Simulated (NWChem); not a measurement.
```csv
,SMILES,formula,geometry optimised at
A,F/C=C\C=C/F,C4H4F2,PBE0/def2-SVP
B,C(=C)C=C(F)F,C4H4F2,PBE0/def2-SVP
C,C#C/C=C/[SiH3],C4H6Si,PBE0/def2-SVP
D,C[Si](C)(F)F,C2H6F2Si,PBE0/def2-SVP
```

Problem. Rank by solvation free energy in water, lowest first, as NWChem gives it at PBE0/def2-SVP with SMD on gas-phase geometries. Flexible species stand in one conformer each, which need not be the lowest.

Solution. D (-0.4 kcal/mol), A (0.6 kcal/mol), C (1.5 kcal/mol), B (2.1 kcal/mol)
